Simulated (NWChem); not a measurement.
# C2H2Cl2 cation, doublet; SMILES of the neutral closed-shell parent Cl/C=C/Cl

```xyz
6

Cl     0.0445    -2.1087     0.0000
C     -0.4629    -0.5239     0.0000
C      0.4629     0.5239     0.0000
Cl    -0.0445     2.1087     0.0000
H     -1.5370    -0.3466     0.0000
H      1.5370     0.3466     0.0000
```
Atoms are numbered in this order, from 1.

All runs: NWChem. Pople sets run with spherical d functions. Spin-unrestricted. In the optimisation the excess spin sits in au (C2h, its own frame). Structure relaxed at the B3LYP/6-31G* (spherical d), spin-unrestricted level. The spin multiplicity was typed, not searched, and may not be the lowest. No stability test was run on the SCF state. Level: B3LYP/6-31G* with COSMO at NWChem's default radii, gas-phase geometry; the question gives the dielectric constant. Reactions with the solvent are ignored.

Question: Estimate the computed values for dielectric constant 37.5. Quantities: electrostatic solvation energy (kcal/mol).

Answer: 
```yaml
electrostatic solvation energy (kcal/mol): -60.0
```
